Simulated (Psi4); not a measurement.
# InH5S (In(H2S)H3) at QCISD/def2-SVP (core potential)

What is the energy change on altering one bond length of InH5S (In(H2S)H3) at QCISD/def2-SVP (core potential)? 

The results are computed with Psi4 1.11.

1 further run of the same task is left out (set aside as unsound or not needed).

## Step 1: The system as given

The species is InH5S (7 atoms), meant as a singlet with charge 0. As SMILES, `[H][In]([H])([H])<-[SH2]`. The shape comes from GFN2-xTB, which is rough for such elements, and wasn't checked as a minimum.

Bond lengths: In1–S2 2.712 Å, S2–H3 1.332 Å, S2–H4 1.332 Å, In1–H5 1.691 Å, In1–H6 1.705 Å, In1–H7 1.691 Å. Angles: In1–S2–H3 91.0°, In1–S2–H4 90.7°, S2–In1–H5 98.1°, S2–In1–H6 91.1°, S2–In1–H7 97.7°, H3–S2–H4 92.4°, H5–In1–H6 118.3°, H5–In1–H7 120.5°, H6–In1–H7 118.3°.

## Step 2: The energy at QCISD/def2-SVP (core potential)

calc.in

```
memory 1.6 GB

molecule {
  0 1
  In     0.135580    -0.224710    -1.100160
  S      0.147580    -0.258030     1.612090
  H      0.509110     1.023740     1.648870
  H     -1.148820     0.047740     1.637400
  H      1.807850    -0.181210    -1.344390
  H     -0.720900     1.249210    -1.112410
  H     -0.730410    -1.656740    -1.341400
  symmetry c1
}

set {
  basis           def2-SVP
  scf_type        pk
  num_frozen_docc 9
}

energy("qcisd")
```

Started as:

```console
$ psi4 -i calc.in -o calc.out -n 1
```

calc.out:

```text
[...]
    !!!  WARNING: ECP capability is in beta. Please check occupations closely.  !!!
[...]
  Running in c1 symmetry.
[...]
  Nuclear repulsion =  114.580463889091533
[...]
  Multiplicity = 1
[...]
  Nalpha       = 21
  Nbeta        = 21
[...]
    Number of basis functions: 69
[...]
   @RHF iter   1:  -589.43170967933395   -1.21229e+00   3.44077e-03 DIIS/ADIIS
[...]
   @RHF iter  10:  -589.47634312726541   -4.77485e-12   4.59105e-09 DIIS
[...]
    Orbital Energies [Eh]
    ---------------------
    Doubly Occupied:
       1A    -91.987681     2A     -9.023075     3A     -6.710670
       4A     -6.709616     5A     -6.708043     6A     -5.356068
       7A     -3.616221     8A     -3.608603     9A     -3.608573
      10A     -1.046137    11A     -1.002159    12A     -0.998252
      13A     -0.997750    14A     -0.994886    15A     -0.994249
      16A     -0.641285    17A     -0.575020    18A     -0.544568
      19A     -0.431146    20A     -0.387603    21A     -0.383681
[...]
  @RHF Final Energy:  -589.47634312726541
   => Energetics <=
    Nuclear Repulsion Energy =            114.5804638890915328
    One-Electron Energy =               -1115.4630429168582850
    Two-Electron Energy =                 411.4062359005013150
    Total Energy =                       -589.4763431272654088
[...]
 Multipole Moments:
 ------------------------------------------------------------------------------------
     Multipole            Electronic (a.u.)      Nuclear  (a.u.)        Total (a.u.)
 ------------------------------------------------------------------------------------
 L = 1.  Multiply by 2.5417464519 to convert [e a0] to [Debye]
 Dipole X            :          0.9127557           -1.1477355           -0.2349799
 Dipole Y            :         -1.3430592            1.7387936            0.3957344
 Dipole Z            :        -42.2902653           43.5021359            1.2118706
 Magnitude           :                                                    1.2963223
[...]
      * MP2 total energy:                   -589.730248118437
[...]
      * MP3 total energy:                   -589.766002449852
[...]
      * QCISD total energy:                 -589.774666555295
[...]
```

Wall time 3.6 s (1 thread of AMD EPYC 9R45 (Zen 5), shared host); peak memory 0.34 GiB.

## Step 3: The distorted shape, same level

h5ins.inp

```
memory 1600 mb

molecule {
  0 1
  In     0.302820    -0.220360    -1.124585
  S      0.314820    -0.253680     1.587665
  H      0.676350     1.028090     1.624445
  H     -0.981580     0.052090     1.612975
  H      1.807850    -0.181210    -1.344390
  H     -0.553660     1.253560    -1.136835
  H     -0.563170    -1.652390    -1.365825
  symmetry c1
}

set {
  basis def2-SVP
  reference rhf
  scf_type pk
  num_frozen_docc 9
}

e_tot = energy("qcisd")
print_variables()
```

Started as:

```console
$ psi4 -i h5ins.inp -o h5ins.out -n 1
```

h5ins.out:

```text
[...]
    !!!  WARNING: ECP capability is in beta. Please check occupations closely.  !!!
[...]
  Running in c1 symmetry.
[...]
  Nuclear repulsion =  115.413608343714444
[...]
  Multiplicity = 1
[...]
  Nalpha       = 21
  Nbeta        = 21
[...]
    Number of basis functions: 69
[...]
   @RHF iter   1:  -589.41522000765667   -1.19974e+00   3.52032e-03 ADIIS/DIIS
[...]
   @RHF iter  10:  -589.46159405198603   -3.75167e-12   4.45037e-09 DIIS
[...]
    Orbital Energies [Eh]
    ---------------------
    Doubly Occupied:
       1A    -91.985862     2A     -9.021276     3A     -6.708883
       4A     -6.707826     5A     -6.706248     6A     -5.354200
       7A     -3.613606     8A     -3.607928     9A     -3.605875
      10A     -1.044445    11A     -1.004579    12A     -0.997748
      13A     -0.995381    14A     -0.993806    15A     -0.992585
      16A     -0.639761    17A     -0.581091    18A     -0.545057
      19A     -0.432276    20A     -0.392775    21A     -0.381468
[...]
  @RHF Final Energy:  -589.46159405198603
   => Energetics <=
    Nuclear Repulsion Energy =            115.4136083437144435
    One-Electron Energy =               -1117.1250525020709574
    Two-Electron Energy =                 412.2498501063705021
    Total Energy =                       -589.4615940519859123
[...]
 Multipole Moments:
 ------------------------------------------------------------------------------------
     Multipole            Electronic (a.u.)      Nuclear  (a.u.)        Total (a.u.)
 ------------------------------------------------------------------------------------
 L = 1.  Multiply by 2.5417464519 to convert [e a0] to [Debye]
 Dipole X            :          1.2976475           -1.3757146           -0.0780670
 Dipole Y            :         -1.3345935            1.7328637            0.3982702
 Dipole Z            :        -42.3597881           43.5354317            1.1756436
 Magnitude           :                                                    1.2437248
[...]
      * MP2 total energy:                   -589.717445735849
[...]
      * MP3 total energy:                   -589.753006093376
[...]
      * QCISD total energy:                 -589.761469369089
[...]
```

Wall time 3.9 s (1 thread of AMD EPYC 9R45 (Zen 5), shared host); peak memory 0.34 GiB.

## Step 4: Results

At QCISD/def2-SVP (core potential), 9 core orbitals frozen:

| quantity | value |
| --- | --- |
| first shape: total energy | -589.77467 Eh |
| first shape: HOMO energy (Hartree–Fock orbitals) | -10.44 eV |
| first shape: LUMO energy (Hartree–Fock orbitals) | 2.28 eV |
| first shape: HOMO–LUMO gap (Hartree–Fock orbitals) | 12.72 eV |
| first shape: correlation energy (9 core orbitals frozen) | -298.3 mEh |
| first shape: T1 diagnostic | 0.009 |
| distorted shape: total energy | -589.76147 Eh |
| distorted shape: HOMO energy (Hartree–Fock orbitals) | -10.38 eV |
| distorted shape: LUMO energy (Hartree–Fock orbitals) | 2.32 eV |
| distorted shape: HOMO–LUMO gap (Hartree–Fock orbitals) | 12.70 eV |
| distorted shape: correlation energy (9 core orbitals frozen) | -299.9 mEh |
| distorted shape: T1 diagnostic | 0.009 |
| energy change with the In1–H5 bond shortened from 1.691 to 1.522 Å | 0.359 eV |

In words: With the In1–H5 bond shortened from 1.691 to 1.522 Å the energy rises by 0.36 eV (34.6 kJ/mol). The first shape isn't relaxed at this level, so the change isn't measured from a minimum.
